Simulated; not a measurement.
# A single-point run on ZrC

The system is ZrC, a borrowed structure type, volume estimated. Wanted, at the geometry given: its forces and stress, its levels, and how its atoms share the electrons.

Method: DFT, PBE, no spin polarisation, plane waves, PAW.

## Step 1: The system as given

It takes space group Fm-3m (No. 225, cubic). Conventional cell: a = 4.451 Å, b = 4.451 Å, c = 4.451 Å, α = 90.00°, β = 90.00°, γ = 90.00°. Zr (site symmetry m-3m) is surrounded by 6 C at 2.23 Å. C (site symmetry m-3m) has 6 Zr at 2.23 Å as nearest neighbours.

Coordinates:

```
Zr C
1.0
     0.00000    2.22549    2.22549
     2.22549    0.00000    2.22549
     2.22549    2.22549    0.00000
Zr C
1 1
Direct
  0.00000 0.00000 0.00000
  0.50000 0.50000 0.50000
```

The run starts from a saved solution of this cell (checkpoint.read), perhaps found on another mesh.

## Step 2: The calculation

File input.yaml:

```yaml
crystal:
  lattice:
    - [0.0, 2.225486, 2.225486]
    - [2.225486, 0.0, 2.225486]
    - [2.225486, 2.225486, 0.0]
  atoms:
    - { symbol: Zr, position: [0.0, 0.0, 0.0] }
    - { symbol: C, position: [0.5, 0.5, 0.5] }
  symmetry: { tolerance: 0.0003 }
kpoints:
  mp_grid: { grid: [13, 13, 13], shift: [0, 0, 0] }
  band_path:
    path:
      - [0.0, 0.0, 0.0]
      - [0.5, 0.0, 0.5]
      - [0.625, 0.25, 0.625]
      - [0.375, 0.375, 0.75]
      - [0.0, 0.0, 0.0]
      - [0.5, 0.5, 0.5]
      - [0.5, 0.25, 0.75]
      - [0.5, 0.0, 0.5]
    npoints: 8
magnetization:
  spin_polarized: false
scf:
  occupations: { method: gaussian, width: 0.1678 }
  lower_state_search: "off"
  max_iter: 200
hamiltonian:
  pseudopotentials: { kind: paw }
  xc: pbe
basis:
  ecutwfc: 420
  fft_grid_basis: typed
output:
  forces: true
  stress: true
  eigenvalues: true
  bader: true
  populations: true
  elf: true
  write_potential: true
  volumetric_format: npy
  dos:
    e_range: [-12, 8]
    de: 0.05
    projected: { site_lists: { C: [C], Zr: [Zr] } }
checkpoint:
  read: saved_state
```

What does the calculation give? Wanted: largest force; pressure; character; Bader charges.

As calculated:

```
                                                 quantity                 value
                                            largest force            0.000 eV/Å
                                                 pressure              52.7 GPa
           formation energy (elements from separate runs)         -0.57 eV/atom
                                                character                 metal
density of states, mean within 0.25 eV of the Fermi level  0.21 per eV per cell
                                            Bader charges   Zr +1.81, C -1.81 e
```

**Reading.** It is a metal; within 0.25 eV of the Fermi level the density of states averages 0.21 per eV per cell, mostly C p (63 %) and Zr d (32 %). By Bader's partition Zr gives up most (+1.81 e) and C takes most (-1.81 e). The pressure of 52.7 GPa says the cell is too small. Set against separate runs on the elements (Zr hcp, C graphite), it forms at -0.57 eV per atom, a bound cell by that test.

Caveats: atoms or cell far from equilibrium; wide smearing.

The run behind this (2 atoms in its input) took 11 s of wall time on one thread (processor not recorded). The program was a development build.
